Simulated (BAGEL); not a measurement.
**ROHF/6-31G(d) (density fitting with qzvpp-jkfit, spherical functions) run of CH6GaSi (SMILES [CH3][Ga][SiH3])**

Aim: the energy change on altering one bond length of CH6GaSi at ROHF/6-31G* (density fitting with qzvpp-jkfit, spherical functions), from 2 runs. 

The results are computed with BAGEL 1.2.2.

5 further runs of the same task are left out: 3 that didn't finish, 2 set aside as unsound or not needed.

## Step 1: Starting point

The species is CH6GaSi (9 atoms), meant as a doublet with charge 0. SMILES: `[CH3][Ga][SiH3]`. Geometry: relaxed at PBE0-D4/def2-TZVP.

Bond lengths: C1–Ga2 1.991 Å, Ga2–Si3 2.454 Å, C1–H4 1.094 Å, C1–H5 1.089 Å, C1–H6 1.094 Å, Si3–H7 1.491 Å, Si3–H8 1.494 Å, Si3–H9 1.491 Å. Some angles: C1–Ga2–Si3 122.9°, Ga2–C1–H4 108.9°, Ga2–C1–H5 112.9°, Ga2–C1–H6 108.9°, Ga2–Si3–H7 108.6°, Ga2–Si3–H8 116.8°, Ga2–Si3–H9 108.5°, H4–C1–H5 109.1°, H4–C1–H6 107.7°, H5–C1–H6 109.1°.

## Step 2: A single-point energy at ROHF/6-31G(d) (density fitting with qzvpp-jkfit, spherical functions)

hf.json reads:

```json
{ "bagel": [

{
  "title": "molecule",
  "basis": "6-31gs.json",
  "df_basis": "qzvpp-jkfit",
  "angstrom": true,
  "geometry": [
    { "atom": "C", "xyz": [      -0.932500,       1.329700,      -1.144900 ] },
    { "atom": "Ga", "xyz": [       0.722200,       0.829100,      -0.157900 ] },
    { "atom": "Si", "xyz": [       0.944900,      -1.267800,       1.096800 ] },
    { "atom": "H", "xyz": [      -1.150000,       0.556100,      -1.887900 ] },
    { "atom": "H", "xyz": [      -0.852800,       2.293700,      -1.646200 ] },
    { "atom": "H", "xyz": [      -1.769800,       1.360000,      -0.440700 ] },
    { "atom": "H", "xyz": [       2.116100,      -2.019800,       0.562300 ] },
    { "atom": "H", "xyz": [      -0.230700,      -2.189400,       1.080800 ] },
    { "atom": "H", "xyz": [       1.241100,      -0.937900,       2.520500 ] }
  ]
},

{
  "title": "rohf",
  "nopen": 1
},

{
  "title": "print",
  "file": "orbitals.molden",
  "orbitals": true
}

]}
```

The basis set 6-31G* is read from a file made from the Basis Set Exchange's data (not shown).

The run is started by

```bash
$ BAGEL_NUM_THREADS=1 BAGEL hf.json > hf.out
```

The program printed:

```text
* using 1 threads per process

  ===============================================================
  ===============================================================

  *** Geometry ***

  { "atom" : "C", "xyz" : [     -1.762170,      2.512769,     -2.163547 ] },
  { "atom" : "Ga", "xyz" : [      1.364760,      1.566772,     -0.298388 ] },
  { "atom" : "Si", "xyz" : [      1.785602,     -2.395795,      2.072652 ] },
  { "atom" : "H", "xyz" : [     -2.173185,      1.050877,     -3.567614 ] },
  { "atom" : "H", "xyz" : [     -1.611558,      4.334465,     -3.110867 ] },
  { "atom" : "H", "xyz" : [     -3.344437,      2.570028,     -0.832802 ] },
  { "atom" : "H", "xyz" : [      3.998849,     -3.816869,      1.062593 ] },
  { "atom" : "H", "xyz" : [     -0.435960,     -4.137366,      2.042416 ] },
  { "atom" : "H", "xyz" : [      2.345339,     -1.772374,      4.763055 ] },

  Number of auxiliary basis functions:      577

  Since a DF basis is specified, we compute 2- and 3-index integrals:
    o Being stored without compression. Storage requirement is 0.027 GB

  Number of basis functions:       76
  Number of electrons      :       57

    * METHOD: MOLECULE                             0.50

  *** Open-shell HF ***

  === Nuclear Repulsion ===
   221.7518236190

      * DIIS with orbital gradients will be used.

  === ROHF iteration (6-31gs.json) ===
      0      -2253.08628284          0.02473984           0.25
      1      -2253.17545178          0.01270727           0.23
      2      -2253.19485229          0.00715035           0.25
      3      -2253.20126546          0.00149029           0.25
      4      -2253.20259545          0.00077554           0.26
      5      -2253.20297299          0.00027679           0.24
      6      -2253.20306921          0.00006074           0.22
      7      -2253.20311217          0.00001955           0.25
      8      -2253.20311926          0.00000643           0.22
      9      -2253.20312029          0.00000166           0.23
     10      -2253.20312078          0.00000063           0.20
     11      -2253.20312092          0.00000027           0.20
     12      -2253.20312091          0.00000010           0.20
     13      -2253.20312092          0.00000005           0.20
     14      -2253.20312092          0.00000002           0.23
     15      -2253.20312092          0.00000001           0.25
    * SCF iteration converged.

    * S^2 (ROHF) is 0.7500

    * Permanent dipole moment:
           (    0.241950,    -0.252088,     0.245243) a.u.

    * METHOD: ROHF                                 4.05

    * METHOD: PRINT                                0.02

  ===============================================================
```

It took 4.8 s on 1 thread of Intel Xeon Platinum 8375C at 2.90GHz (Ice Lake), shared host; peak memory 0.14 GiB.

## Step 3: The distorted shape, same level

hf.json reads:

```json
{ "bagel": [

{
  "title": "molecule",
  "basis": "6-31gs.json",
  "df_basis": "qzvpp-jkfit",
  "angstrom": true,
  "geometry": [
    { "atom": "C", "xyz": [   -0.806868,    1.325154,   -1.250561 ] },
    { "atom": "Ga", "xyz": [    0.847832,    0.824554,   -0.263561 ] },
    { "atom": "Si", "xyz": [    1.070532,   -1.272346,    0.991139 ] },
    { "atom": "H", "xyz": [   -1.024368,    0.551554,   -1.993561 ] },
    { "atom": "H", "xyz": [   -0.727168,    2.289154,   -1.751861 ] },
    { "atom": "H", "xyz": [   -1.769800,    1.360000,   -0.440700 ] },
    { "atom": "H", "xyz": [    2.241732,   -2.024346,    0.456639 ] },
    { "atom": "H", "xyz": [   -0.105068,   -2.193946,    0.975139 ] },
    { "atom": "H", "xyz": [    1.366732,   -0.942446,    2.414839 ] }
  ]
},
{
  "title": "rohf",
  "nopen": 1
},
{
  "title": "print",
  "file": "orbitals.molden",
  "orbitals": true
}

]}
```

The basis set 6-31G* is read from a file made from the Basis Set Exchange's data (not shown).

The run is started by

```bash
$ BAGEL_NUM_THREADS=1 BAGEL hf.json > hf.out
```

The program printed:

```text
* using 1 threads per process

  ===============================================================
  ===============================================================

  *** Geometry ***

  { "atom" : "C", "xyz" : [     -1.524760,      2.504178,     -2.363218 ] },
  { "atom" : "Ga", "xyz" : [      1.602170,      1.558181,     -0.498058 ] },
  { "atom" : "Si", "xyz" : [      2.023012,     -2.404385,      1.872981 ] },
  { "atom" : "H", "xyz" : [     -1.935775,      1.042286,     -3.767284 ] },
  { "atom" : "H", "xyz" : [     -1.374148,      4.325874,     -3.310537 ] },
  { "atom" : "H", "xyz" : [     -3.344437,      2.570028,     -0.832802 ] },
  { "atom" : "H", "xyz" : [      4.236260,     -3.825460,      0.862923 ] },
  { "atom" : "H", "xyz" : [     -0.198550,     -4.145957,      1.842746 ] },
  { "atom" : "H", "xyz" : [      2.582749,     -1.780965,      4.563384 ] },

  Number of auxiliary basis functions:      577

  Since a DF basis is specified, we compute 2- and 3-index integrals:
    o Being stored without compression. Storage requirement is 0.027 GB

  Number of basis functions:       76
  Number of electrons      :       57

    * METHOD: MOLECULE                             0.54

  *** Open-shell HF ***

  === Nuclear Repulsion ===
   221.0339598357

      * DIIS with orbital gradients will be used.

  === ROHF iteration (6-31gs.json) ===
      0      -2253.07808203          0.02393667           0.21
      1      -2253.16241092          0.01233053           0.20
      2      -2253.18088591          0.00717932           0.21
      3      -2253.18725493          0.00145086           0.21
      4      -2253.18859599          0.00073915           0.20
      5      -2253.18894717          0.00027560           0.20
      6      -2253.18903688          0.00006125           0.21
      7      -2253.18908016          0.00002009           0.22
      8      -2253.18908760          0.00000725           0.21
      9      -2253.18908869          0.00000303           0.20
     10      -2253.18908919          0.00000200           0.21
     11      -2253.18908935          0.00000136           0.21
     12      -2253.18908934          0.00000082           0.20
     13      -2253.18908937          0.00000038           0.20
     14      -2253.18908937          0.00000013           0.21
     15      -2253.18908936          0.00000006           0.21
     16      -2253.18908936          0.00000003           0.20
     17      -2253.18908936          0.00000001           0.21
    * SCF iteration converged.

    * S^2 (ROHF) is 0.7500

    * Permanent dipole moment:
           (    0.185032,    -0.237227,     0.270159) a.u.

    * METHOD: ROHF                                 4.05

    * METHOD: PRINT                                0.01

  ===============================================================
```

It took 4.8 s on 1 thread of Intel Xeon Platinum 8375C at 2.90GHz (Ice Lake), shared host; peak memory 0.14 GiB.

## Step 4: Results

Level: ROHF/6-31G* (density fitting with qzvpp-jkfit, spherical functions).

| quantity | value |
| --- | --- |
| first shape: total energy | -2253.20312 Eh |
| first shape: dipole moment | 1.09 D |
| first shape: ⟨S²⟩ | 0.750 |
| distorted shape: total energy | -2253.18909 Eh |
| distorted shape: dipole moment | 1.03 D |
| distorted shape: ⟨S²⟩ | 0.750 |
| energy change with the C1–H6 bond stretched from 1.094 to 1.259 Å | 0.382 eV |

**Reading.** With the C1–H6 bond stretched from 1.094 to 1.259 Å the energy rises by 0.38 eV (36.8 kJ/mol). The first shape isn't relaxed at this level, so the change isn't measured from a minimum.
